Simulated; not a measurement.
# In2HgF3: what a guessed cell relaxes into, part 3 of 3

The task: take a trial cell of In2HgF3 to zero force and stress.

DFT PBE, scalar-relativistic, plane waves, PAW.

### Step 4. Full relaxation

The end of the coarse run is made exact in the group found at a tolerance of 0.06 Å and reduced to its primitive cell.

Input file input.yaml:

```yaml
crystal:
  lattice:
    - [3.9517991944, 0.0, 0.0]
    - [-1.9758995972, 3.422358493, 0.0]
    - [0.0, 0.0, 9.5048359502]
  atoms:
    - { symbol: In, position: [0.0, 0.0, 0.2702449296] }
    - { symbol: In, position: [0.3333333333, 0.6666666667, 0.6451023319] }
    - { symbol: Hg, position: [0.6666666667, 0.3333333333, 0.8767648634] }
    - { symbol: F, position: [0.0, 0.0, 0.0236758968] }
    - { symbol: F, position: [0.3333333333, 0.6666666667, 0.4128335172] }
    - { symbol: F, position: [0.6666666667, 0.3333333333, 0.5668562811] }
basis:
  ecutwfc: 420
kpoints:
  mp_grid: { grid: [12, 12, 4] }
hamiltonian:
  xc: pbe
scf:
  occupations: { method: gaussian, width: 0.1 }
output:
  forces: true
  stress: true
  eigenvalues: true
relax:
  adjacent_minimum: "off"
  f_tol: 0.01
  max_steps: 80
  cell: { stress_tol: 0.05 }
```

Command:

```bash
$ dft run input.yaml --threads 1 --pin off --max-ram 2560MiB --backend cpu --events-out ev --progress --plain --runs-dir out
```

Output:

```text
Warning: RAYON_NUM_THREADS=1 ignored (pool sized by the plan → 1); use --threads N
Engine: dft, aarch64-unknown-linux-gnu
Pseudopotentials: kind: paw
Pseudopotential: In, paw, valence charge 13, recommended cutoff 420 eV (normal), In.paw
Pseudopotential: Hg, paw, valence charge 20, recommended cutoff 420 eV (normal), Hg.paw
Pseudopotential: F, paw, valence charge 7, recommended cutoff 420 eV (normal), F.paw
Functional definition: PBE
  parameter kappa = 0.804
  parameter beta = 0.06672455060314922
  exchange = pbe_x(kappa = kappa, mu = beta*pi^2/3)
  correlation = pbe_c(beta = beta)
Crystal: 6 atoms, lattice volume = 128.548 Å³
Basis set: ecut = 420 eV, 2563 PW (Γ), exchange–correlation on 54×54×128 points (8 copies of the dense FFT grid, shifted against one another)
Bands: 41, of which v1, the nominal top of the filled ones, is band 34 counted from 1 (33 counted from 0)
Symmetry: 6 space group operations
Space group: P3m1 (ITA 156), of the structure as read, at distance tolerance 5.0e-5 Å
k-points: 69 of 576 (time reversal used)
Non-local potential: In, projectors of the file, l = 0: 2, l = 1: 2, l = 2: 2, l = 3: 2
Non-local potential: Hg, projectors of the file, l = 0: 3, l = 1: 2, l = 2: 2, l = 3: 1
Non-local potential: F, projectors of the file, l = 0: 2, l = 1: 2, l = 2: 1
PAW form: soft (Blöchl's): semilocal exchange-correlation on the pseudo side does not see the compensation charge
PAW one-centre angular grid: In, 590 points (default); XC on 64 Gauss nodes
PAW one-centre angular grid: Hg, 590 points (default); XC on 64 Gauss nodes
PAW one-centre angular grid: F, 110 points (default); XC on 64 Gauss nodes
Initial density: superposition of atomic densities (neutral atoms: chi_scale 0, normalization atom), corrected by the library's trained network
Initial wavefunctions: pseudopotential atomic-orbital guess
Functional: x = pbe(κ = 0.804, μ = 0.2195149727645171), c = pbe(β = 0.06672455060314922)
SCF iter   1: F=—  HF=-27434.156822 eV  |F-HF|=—  |Δ(HF+E_count)|=         —  Δρ=4.41e-3  dr2=1.19e-1  ethr=1.77e-3  ⟨swp⟩=6.6  Hψ=10847  notcnv=0  defer=1
preconditioner: auto → LDOS  [metal: Δε(μ)=0.038 eV  Ē_g=13.926 eV  σ=0.100 eV  W_gap=0.21  n_scr=36 (ndim 8)  ℏωp=25.2 eV  f_vac=0.115  D(μ)=1.77/eV (n_scr^D=4)  β→1.0]
SCF iter   2: F=—  HF=-27434.146182 eV  |F-HF|=—  |Δ(HF+E_count)|=   1.06e-2  Δρ=4.72e-3  dr2=4.27e-2  ethr=1.77e-4  ⟨swp⟩=2.2  Hψ=5311  notcnv=0  defer=93
SCF iter   3: F=—  HF=-27434.136292 eV  |F-HF|=—  |Δ(HF+E_count)|=   9.89e-3  Δρ=1.28e-3  dr2=7.91e-3  ethr=6.37e-5  ⟨swp⟩=2.1  Hψ=5131  notcnv=0  defer=93
SCF iter   4: F=—  HF=-27434.134961 eV  |F-HF|=—  |Δ(HF+E_count)|=   1.33e-3  Δρ=3.93e-4  dr2=8.00e-4  ethr=1.18e-5  ⟨swp⟩=2.0  Hψ=3868  notcnv=0  defer=93
SCF iter   5: F=—  HF=-27434.134874 eV  |F-HF|=—  |Δ(HF+E_count)|=   8.73e-5  Δρ=1.36e-4  dr2=6.25e-5  ethr=1.19e-6  ⟨swp⟩=2.3  Hψ=3772  notcnv=0  defer=93
SCF iter   6: F=—  HF=-27434.134743 eV  |F-HF|=—  |Δ(HF+E_count)|=   1.31e-4  Δρ=5.32e-5  dr2=8.19e-6  ethr=9.33e-8  ⟨swp⟩=2.0  Hψ=4129  notcnv=0  defer=92
SCF iter   7: F=—  HF=-27434.134742 eV  |F-HF|=—  |Δ(HF+E_count)|=   1.32e-6  Δρ=2.08e-5  dr2=1.22e-6  ethr=1.22e-8  ⟨swp⟩=2.2  Hψ=4433  notcnv=0  defer=92
SCF iter   8: F=—  HF=-27434.134741 eV  |F-HF|=—  |Δ(HF+E_count)|=   2.14e-7  Δρ=9.74e-6  dr2=1.12e-7  ethr=1.81e-9  ⟨swp⟩=2.0  Hψ=4497  notcnv=0  defer=92
SCF iter   9: F=-27434.134741 eV  HF=-27434.134741 eV  |F-HF|=2.72e-9  |Δ(HF+E_count)|=  4.62e-10  Δρ=2.32e-6  dr2=6.96e-9  ethr=1.49e-10  ⟨swp⟩=9.2  Hψ=11085  notcnv=0
SCF 1 converged in 9 iterations: F = -27434.134741 eV  dr2 = 6.96e-9
relax step   1: F+E_penalty+E_count = -27434.13474139 eV  Δ(F+E_penalty+E_count) = +0.000e0 eV  max|allowed force component| = 7.905e-2 eV/Å  Δτ_max = 0.0000 Å  P = +0.084 GPa  Ω = 128.548 Å³  (9 SCF iters, dr2 threshold 1.00e-7 eV, accepted)
Crystal: 6 atoms, lattice volume = 129.661 Å³
Initial density: handed on by an earlier stage of this run
Initial wavefunctions: those handed on with the density
iter 1 solved again at ethr=6.77e-5 eV; its pass at ethr=3.10e-3 eV (dr2=4.53e-2 eV) is discarded
SCF iter   1: F=—  HF=-27434.145246 eV  |F-HF|=—  |Δ(HF+E_count)|=         —  Δρ=4.08e-3  dr2=4.44e-2  ethr=6.77e-5  ⟨swp⟩=1.0  Hψ=12467  notcnv=0
preconditioner: auto → LDOS  [metal: Δε(μ)=0.061 eV  Ē_g=13.955 eV  σ=0.100 eV  W_gap=0.33  n_scr=36 (ndim 8)  ℏωp=25.0 eV  f_vac=0.117  D(μ)=2.23/eV (n_scr^D=4)  β→1.0]
SCF iter   2: F=—  HF=-27434.142202 eV  |F-HF|=—  |Δ(HF+E_count)|=   3.04e-3  Δρ=3.89e-3  dr2=2.88e-2  ethr=6.63e-5  ⟨swp⟩=2.1  Hψ=5596  notcnv=0
SCF iter   3: F=—  HF=-27434.133610 eV  |F-HF|=—  |Δ(HF+E_count)|=   8.59e-3  Δρ=5.05e-4  dr2=7.00e-4  ethr=4.30e-5  ⟨swp⟩=2.0  Hψ=5072  notcnv=0
SCF iter   4: F=—  HF=-27434.133619 eV  |F-HF|=—  |Δ(HF+E_count)|=   8.67e-6  Δρ=3.51e-4  dr2=1.77e-4  ethr=1.05e-6  ⟨swp⟩=2.7  Hψ=4463  notcnv=0
SCF iter   5: F=—  HF=-27434.133442 eV  |F-HF|=—  |Δ(HF+E_count)|=   1.77e-4  Δρ=9.26e-5  dr2=1.23e-5  ethr=2.64e-7  ⟨swp⟩=2.0  Hψ=4803  notcnv=0
SCF iter   6: F=—  HF=-27434.133440 eV  |F-HF|=—  |Δ(HF+E_count)|=   1.66e-6  Δρ=2.98e-5  dr2=1.04e-6  ethr=1.83e-8  ⟨swp⟩=2.0  Hψ=4334  notcnv=0
SCF iter   7: F=—  HF=-27434.133440 eV  |F-HF|=—  |Δ(HF+E_count)|=   1.31e-7  Δρ=1.10e-5  dr2=3.96e-7  ethr=5.83e-10  ⟨swp⟩=6.5  Hψ=11267  notcnv=0
SCF iter   8: F=-27434.133440 eV  HF=-27434.133440 eV  |F-HF|=3.78e-8  |Δ(HF+E_count)|=   4.51e-8  Δρ=5.31e-6  dr2=5.99e-8  ethr=5.83e-10  ⟨swp⟩=4.9  Hψ=9415  notcnv=0
SCF 2 converged in 8 iterations: F = -27434.133440 eV  dr2 = 5.99e-8
relax step   2: F+E_penalty+E_count = -27434.13343996 eV  Δ(F+E_penalty+E_count) = +1.301e-3 eV  max|allowed force component| = 6.002e-2 eV/Å  Δτ_max = 0.0331 Å  P = -0.052 GPa  Ω = 129.661 Å³  energy of the carried Pulay correction = -2.161e-3 eV  (8 SCF iters, dr2 threshold 3.91e-7 eV, accepted)
Crystal: 6 atoms, lattice volume = 129.356 Å³
iter 1 solved again at ethr=6.31e-6 eV; its pass at ethr=3.10e-3 eV (dr2=4.23e-3 eV) is discarded
SCF iter   1: F=—  HF=-27434.136327 eV  |F-HF|=—  |Δ(HF+E_count)|=         —  Δρ=1.82e-3  dr2=4.79e-3  ethr=6.31e-6  ⟨swp⟩=1.3  Hψ=10311  notcnv=0
preconditioner: auto → LDOS  [metal: Δε(μ)=0.036 eV  Ē_g=13.946 eV  σ=0.100 eV  W_gap=0.20  n_scr=36 (ndim 8)  ℏωp=25.1 eV  f_vac=0.118  D(μ)=1.91/eV (n_scr^D=4)  β→1.0]
SCF iter   2: F=—  HF=-27434.136033 eV  |F-HF|=—  |Δ(HF+E_count)|=   2.93e-4  Δρ=1.42e-3  dr2=3.93e-3  ethr=6.31e-6  ⟨swp⟩=2.2  Hψ=5104  notcnv=0
SCF iter   3: F=—  HF=-27434.134825 eV  |F-HF|=—  |Δ(HF+E_count)|=   1.21e-3  Δρ=1.77e-4  dr2=5.74e-5  ethr=5.86e-6  ⟨swp⟩=2.0  Hψ=5041  notcnv=0
SCF iter   4: F=—  HF=-27434.134655 eV  |F-HF|=—  |Δ(HF+E_count)|=   1.70e-4  Δρ=7.09e-5  dr2=1.06e-5  ethr=8.57e-8  ⟨swp⟩=2.0  Hψ=4657  notcnv=0
SCF iter   5: F=—  HF=-27434.134653 eV  |F-HF|=—  |Δ(HF+E_count)|=   1.29e-6  Δρ=3.33e-5  dr2=2.45e-6  ethr=1.58e-8  ⟨swp⟩=2.0  Hψ=4181  notcnv=0
SCF iter   6: F=—  HF=-27434.134653 eV  |F-HF|=—  |Δ(HF+E_count)|=   4.50e-7  Δρ=1.31e-5  dr2=3.36e-7  ethr=3.66e-9  ⟨swp⟩=2.0  Hψ=4303  notcnv=0
SCF iter   7: F=-27434.134653 eV  HF=-27434.134653 eV  |F-HF|=6.58e-8  |Δ(HF+E_count)|=   5.16e-8  Δρ=4.92e-6  dr2=7.96e-8  ethr=3.36e-10  ⟨swp⟩=5.3  Hψ=10544  notcnv=0
SCF 3 converged in 7 iterations: F = -27434.134653 eV  dr2 = 7.96e-8
relax step   3: F+E_penalty+E_count = -27434.13465289 eV  Δ(F+E_penalty+E_count) = -1.213e-3 eV  max|allowed force component| = 2.048e-2 eV/Å  Δτ_max = 0.0182 Å  P = +0.021 GPa  Ω = 129.356 Å³  energy of the carried Pulay correction = -1.571e-3 eV  (7 SCF iters, dr2 threshold 2.25e-7 eV, accepted)
Crystal: 6 atoms, lattice volume = 129.327 Å³
iter 1 solved again at ethr=5.85e-7 eV; its pass at ethr=3.10e-3 eV (dr2=3.92e-4 eV) is discarded
SCF iter   1: F=—  HF=-27434.135109 eV  |F-HF|=—  |Δ(HF+E_count)|=         —  Δρ=5.79e-4  dr2=4.14e-4  ethr=5.85e-7  ⟨swp⟩=2.3  Hψ=11816  notcnv=0
preconditioner: auto → LDOS  [metal: Δε(μ)=0.038 eV  Ē_g=13.948 eV  σ=0.100 eV  W_gap=0.21  n_scr=36 (ndim 8)  ℏωp=25.1 eV  f_vac=0.118  D(μ)=1.94/eV (n_scr^D=4)  β→1.0]
SCF iter   2: F=—  HF=-27434.135008 eV  |F-HF|=—  |Δ(HF+E_count)|=   1.01e-4  Δρ=3.08e-4  dr2=9.28e-5  ethr=5.85e-7  ⟨swp⟩=2.0  Hψ=4873  notcnv=0
SCF iter   3: F=—  HF=-27434.134808 eV  |F-HF|=—  |Δ(HF+E_count)|=   2.00e-4  Δρ=6.25e-5  dr2=1.11e-5  ethr=1.38e-7  ⟨swp⟩=2.0  Hψ=4872  notcnv=0
SCF iter   4: F=—  HF=-27434.134799 eV  |F-HF|=—  |Δ(HF+E_count)|=   9.40e-6  Δρ=3.46e-5  dr2=1.86e-6  ethr=1.65e-8  ⟨swp⟩=2.0  Hψ=4637  notcnv=0
SCF iter   5: F=—  HF=-27434.134798 eV  |F-HF|=—  |Δ(HF+E_count)|=   2.52e-7  Δρ=7.85e-6  dr2=1.77e-7  ethr=2.77e-9  ⟨swp⟩=2.8  Hψ=4825  notcnv=0
SCF iter   6: F=-27434.134798 eV  HF=-27434.134798 eV  |F-HF|=1.72e-8  |Δ(HF+E_count)|=   1.69e-8  Δρ=3.97e-6  dr2=2.23e-8  ethr=3.91e-11  ⟨swp⟩=5.4  Hψ=9882  notcnv=0
SCF 4 converged in 6 iterations: F = -27434.134798 eV  dr2 = 2.23e-8
relax step   4: F+E_penalty+E_count = -27434.13479823 eV  Δ(F+E_penalty+E_count) = -1.453e-4 eV  max|allowed force component| = 3.074e-3 eV/Å  Δτ_max = 0.0054 Å  P = -0.004 GPa  Ω = 129.327 Å³  energy of the carried Pulay correction = -1.513e-3 eV  (6 SCF iters, dr2 threshold 2.62e-8 eV, accepted)
Initial wavefunctions: pseudopotential atomic-orbital guess (no wavefunctions were taken with the density)
iter 1 solved again at ethr=2.37e-7 eV; its pass at ethr=3.10e-3 eV (dr2=1.59e-4 eV) is discarded
SCF iter   1: F=—  HF=-27434.136383 eV  |F-HF|=—  |Δ(HF+E_count)|=         —  Δρ=8.24e-5  dr2=5.95e-7  ethr=2.37e-7  ⟨swp⟩=3.0  Hψ=17471  notcnv=0
preconditioner: auto → LDOS  [metal: Δε(μ)=0.042 eV  Ē_g=13.948 eV  σ=0.100 eV  W_gap=0.23  n_scr=36 (ndim 8)  ℏωp=25.1 eV  f_vac=0.117  D(μ)=1.94/eV (n_scr^D=4)  β→1.0]
SCF iter   2: F=—  HF=-27434.136416 eV  |F-HF|=—  |Δ(HF+E_count)|=   3.31e-5  Δρ=2.49e-5  dr2=4.84e-7  ethr=8.88e-10  ⟨swp⟩=2.1  Hψ=4892  notcnv=0
SCF iter   3: F=—  HF=-27434.136416 eV  |F-HF|=—  |Δ(HF+E_count)|=   5.05e-7  Δρ=6.33e-6  dr2=3.78e-8  ethr=7.23e-10  ⟨swp⟩=2.0  Hψ=4802  notcnv=0
SCF iter   4: F=—  HF=-27434.136416 eV  |F-HF|=—  |Δ(HF+E_count)|=   3.82e-7  Δρ=1.84e-6  dr2=5.40e-9  ethr=5.64e-11  ⟨swp⟩=2.0  Hψ=4720  notcnv=0
SCF iter   5: F=—  HF=-27434.136416 eV  |F-HF|=—  |Δ(HF+E_count)|=   1.87e-8  Δρ=7.18e-7  dr2=6.68e-10  ethr=8.06e-12  ⟨swp⟩=2.0  Hψ=4299  notcnv=0
SCF iter   6: F=—  HF=-27434.136416 eV  |F-HF|=—  |Δ(HF+E_count)|=   1.48e-9  Δρ=2.51e-7  dr2=1.66e-10  ethr=1.00e-12  ⟨swp⟩=2.0  Hψ=4772  notcnv=0
SCF iter   7: F=-27434.136416 eV  HF=-27434.136416 eV  |F-HF|=7.28e-12  |Δ(HF+E_count)|=  1.46e-11  Δρ=1.02e-7  dr2=2.45e-11  ethr=1.00e-12  ⟨swp⟩=4.3  Hψ=8826  notcnv=0
SCF 5 converged in 7 iterations: F = -27434.136416 eV  dr2 = 2.45e-11
relax step   5: F+E_penalty+E_count = -27434.13641622 eV  Δ(F+E_penalty+E_count) = -1.618e-3 eV  max|allowed force component| = 3.145e-3 eV/Å  Δτ_max = 0.0000 Å  P = +0.019 GPa  Ω = 129.327 Å³  stress off target by 3.79e-2 GPa  SCF on the basis re-selected at this cell (its energy is not comparable with the rows above)  (7 SCF iters)
basis re-selected at this cell: Δ(F+E_penalty+E_count) = -1.618e-3 eV, ΔP = +0.023 GPa vs the last step (what re-selecting the basis moved, of the pressure what is left beyond the Pulay correction that the steps carried, after the strain that the cell walked since its last selection, with what the two solves' SCF thresholds leave and, on support functions, any second-order correction that the steps lacked; it is no measure of the basis error at this ecutwfc). This SCF's stress stands 3.79e-2 GPa from its target on what of the cell is left free (relax.cell.stress_tol is 5.00e-2 GPa) and its largest allowed force component is 3.15e-3 eV/Å (relax.f_tol is 1.00e-2 eV/Å): within both
SCF converged after 7 iterations
Free energy (F): -27434.136416 eV
Harris-Foulkes:  -27434.136416 eV  (|F-HF|=7.28e-12)
Internal energy: -27434.126701 eV  (E = F + TS)
E sigma→0 (E₀):  -27434.131558 eV
Entropy (-TS):   -0.009716 eV (-1.619 meV/atom)
Fermi energy:    6.434651 eV
--- Per-component energies (eV) ---
  E_band       = -739.428227
  E_kinetic    = 1700.351099
  E_local      = -7908.097071  (includes V_loc(G=0)·N_el)
  E_nonlocal   = 1027.894414
  E_hartree    = 3221.353981
  E_xc         = -888.826083
  E_vxc        = -764.559442  (∫ρ·V_xc dr)
  E_paw        = -18850.224672  (= ΣΔE_a)
  E_vpaw       = -1237.732279  (= ΣTr[D̂ρ^β])
  E_aug_tail   = 0.007121  (compensation charges beyond the density's cutoff)
  E_ewald      = -5736.585490
  E_smearing   = -0.009716  (= −TS)
  E_closure    = 0.000000  (closes the sum)
  Σ components = -27434.136416   (vs F -27434.136416, Δ=0.00e0)
--- Forces (eV/Å), atoms counted from 1 ---
  atom   1  In     0.00000000    -0.00000000    -0.00253516
  atom   2  In     0.00000000     0.00000000    -0.00314388
  atom   3  Hg    -0.00000000    -0.00000000     0.00018867
  atom   4  F      0.00000000     0.00000000     0.00220061
  atom   5  F      0.00000000     0.00000000     0.00041857
  atom   6  F     -0.00000000     0.00000000     0.00287888
  max |Σ_I F_I| component: 7.68e-6 eV/Å
--- Stress (GPa, compression-positive) ---
        0.009536      -0.000000      -0.000000
       -0.000000       0.009536       0.000000
       -0.000000       0.000000       0.037899
  P = ⅓ Tr σ = 0.0190 GPa (0.190 kbar)
--- Band table (eV; the first three rows and the last of 69) ---
  k-point 0: bands = ["-107.4499", "-55.9319", "-55.9032", "-55.9032", "-16.9108", "-16.3979", "-15.7115", "-8.0205", "-8.0205", "-7.8585", "-7.8585", "-7.8246", "-7.4377", "-7.4377", "-7.3414", "-7.3216", "-7.3216", "-0.2656", "0.2530", "0.4108", "0.4108", "0.6783", "0.6783", "0.7954", "1.5910", "1.5910", "1.8396", "2.4261", "2.4261", "2.5117", "3.2606", "3.2606", "4.5055", "5.5838", "10.1532", "10.6538", "12.8039", "12.8039", "13.3361", "13.3361", "15.0982"]
  k-point 1: bands = ["-107.4499", "-55.9319", "-55.9032", "-55.9032", "-16.9108", "-16.3979", "-15.7115", "-8.0205", "-8.0205", "-7.8585", "-7.8585", "-7.8248", "-7.4377", "-7.4377", "-7.3412", "-7.3216", "-7.3216", "-0.2178", "0.2078", "0.4111", "0.4111", "0.6784", "0.6784", "0.7085", "1.5900", "1.5900", "1.9229", "2.4272", "2.4272", "2.6971", "3.2604", "3.2604", "4.0129", "6.0334", "9.4037", "11.4936", "12.8044", "12.8044", "13.3335", "13.3335", "15.0465"]
  k-point 2: bands = ["-107.4499", "-55.9319", "-55.9032", "-55.9032", "-16.9108", "-16.3979", "-15.7115", "-8.0205", "-8.0205", "-7.8585", "-7.8585", "-7.8250", "-7.4378", "-7.4378", "-7.3410", "-7.3216", "-7.3216", "-0.1498", "0.1362", "0.4114", "0.4114", "0.6424", "0.6784", "0.6784", "1.5889", "1.5889", "1.9763", "2.4281", "2.4281", "3.1200", "3.2600", "3.2600", "3.4139", "6.4019", "8.9519", "12.0829", "12.8049", "12.8049", "13.3308", "13.3308", "14.5609"]
  k-point 68: bands = ["-107.4499", "-55.9318", "-55.9041", "-55.9040", "-16.7480", "-16.5111", "-15.6837", "-7.9413", "-7.9157", "-7.8935", "-7.8256", "-7.7913", "-7.3986", "-7.3904", "-7.3493", "-7.3140", "-7.2931", "-0.4051", "0.3100", "0.4121", "0.5220", "0.5465", "0.6848", "0.7904", "1.4942", "1.7947", "2.0603", "2.1142", "2.3970", "2.4200", "2.7974", "5.6086", "5.6669", "5.8514", "8.3562", "8.5289", "9.1895", "10.7962", "10.9091", "12.1704", "12.5199"]
--- Relaxed structure (4 steps of the walk, 4 accepted, 1 SCFs on fresh bases) ---
  F+E_penalty+E_count = -27434.13641622 eV   max|allowed force component| = 3.145e-3 eV/Å   (the final SCF, on the basis selected at the relaxed cell)
  cell:  # Å, volume = 129.3266 Å³
    - [3.9577342834146116, 0.0, 8.042895338224305e-34]
    - [-1.9788671417073058, 3.427498430865655, 1.2135488262275814e-32]
    - [1.934470781380787e-33, 3.482047406485417e-32, 9.533754043743807]
  atoms:
    - { symbol: In, position: [-1.5998714891565522e-33, -3.188912862433409e-33, 0.26951699509803306] }
    - { symbol: In, position: [0.3333333333333333, 0.6666666666666666, 0.6436790349932484] }
    - { symbol: Hg, position: [0.6666666666666666, 0.3333333333333333, 0.8783883460568355] }
    - { symbol: F, position: [4.59037112615536e-33, 9.191572368190415e-33, 0.023025930408495227] }
    - { symbol: F, position: [0.3333333333333333, 0.6666666666666666, 0.41224729771443513] }
    - { symbol: F, position: [0.6666666666666666, 0.3333333333333333, 0.5686202157289529] }
```

Wall time 5.3 min (1 thread of Arm Neoverse N1, shared host); peak memory 0.55 GiB.

Relaxation path:

```csv
step,energy from step 1 (eV/cell),largest force component (eV/Å),pressure (GPa),volume (Å³)
1,0.0000,0.0790,0.08,128.55
2,0.0013,0.0600,-0.05,129.66
3,0.0001,0.0205,0.02,129.36
4,-0.0001,0.0031,0.00,129.33
5,-0.0017,0.0031,0.02,129.33
```

Step 1 is the start. Step 5 repeats the geometry before it on a plane-wave basis chosen anew for that cell, so its energy need not be comparable with the rows above. The walk judges its steps with a correction for the finite basis (Pulay term) that this column leaves out, so accepted steps can climb here and lower ones be refused.

|  | before | after | change |
| --- | --- | --- | --- |
| a (Å) | 3.952 | 3.958 | +0.2 % |
| b (Å) | 3.952 | 3.958 | +0.2 % |
| c (Å) | 9.505 | 9.534 | +0.3 % |
| volume (Å³/atom) | 21.42 | 21.55 | +0.6 % |
| shortest distance (Å) | 2.208 | 2.206 | -0.1 % |
| space group (0.01 Å) | P3m1 | P3m1 | same |

Forces and stress were held to the start's 6 operations: a distortion of lower symmetry was not tested.

### Step 5. The same system, input altered

Input file input.yaml:

```yaml
crystal:
  lattice:
    - [3.9577342834, 0.0, 0.0]
    - [-1.9788671417, 3.4274984309, 0.0]
    - [0.0, 0.0, 9.5337540437]
  atoms:
    - { symbol: In, position: [0.0, 0.0, 0.2695169951] }
    - { symbol: In, position: [0.3333333333, 0.6666666667, 0.643679035] }
    - { symbol: Hg, position: [0.6666666667, 0.3333333333, 0.8783883461] }
    - { symbol: F, position: [0.0, 0.0, 0.0230259304] }
    - { symbol: F, position: [0.3333333333, 0.6666666667, 0.4122472977] }
    - { symbol: F, position: [0.6666666667, 0.3333333333, 0.5686202157] }
basis:
  ecutwfc: 420
kpoints:
  mp_grid: { grid: [12, 12, 4] }
hamiltonian:
  xc: pbe
scf:
  occupations: { method: gaussian, width: 0.1 }
  max_iter: many
output:
  forces: true
  eigenvalues: true
  stress: true
```

Command:

```bash
$ dft run input.yaml --threads 1 --pin off --max-ram 2560MiB --backend cpu --events-out ev --progress --plain --runs-dir out
```

Output:

```text
Error: YAML parse error: error: line 21 column 13: invalid u64
  --> <input>:21:13
   |
19 | scf:
20 |   occupations: { method: gaussian, width: 0.1 }
21 |   max_iter: many
   |             ^ invalid u64
22 | output:
23 |   forces: true
   |
```

It took 0.03 s on 1 thread of Arm Neoverse N1, shared host; peak memory 0.021 GiB.

### Step 6. Why it ended so

The run ended at the input check. It says: «line 21 column 13: invalid u64»

In the input, scf.max_iter is many. The key wants another kind of value (number, word, list or true/false) than the one typed.

The cure: delete scf.max_iter (the default then holds).

### Step 7. Results

What follows sums up all 3 parts. Changes of volume or cell count from the first structure of part 1.

| quantity | value |
| --- | --- |
| symmetry at the end (tolerance 0.05 Å) | space group P3m1 (No. 156) |
| conventional cell | a = 3.958 Å, b = 3.958 Å, c = 9.534 Å, α = 90.00°, β = 90.00°, γ = 120.00° |
| volume | 21.55 Å³/atom |
| energy over the elements (uncorrected; H, N, O, F and Cl as molecules) | -1.37 eV/atom |
| gap on the mesh | none (metal) |

**Reading.** The space group P3m1 (No. 156) is kept, and the volume per atom grows by 115.6 % from the first guess. It lies below the elements, which doesn't yet make it stable: competing phases were not computed in this session. No finished test with a distortion of lower symmetry is shown, so the end may be a saddle point. The runs treat Hg without spin-orbit coupling. Spin polarisation is off in the runs that give these values; a magnetic solution could lie lower.
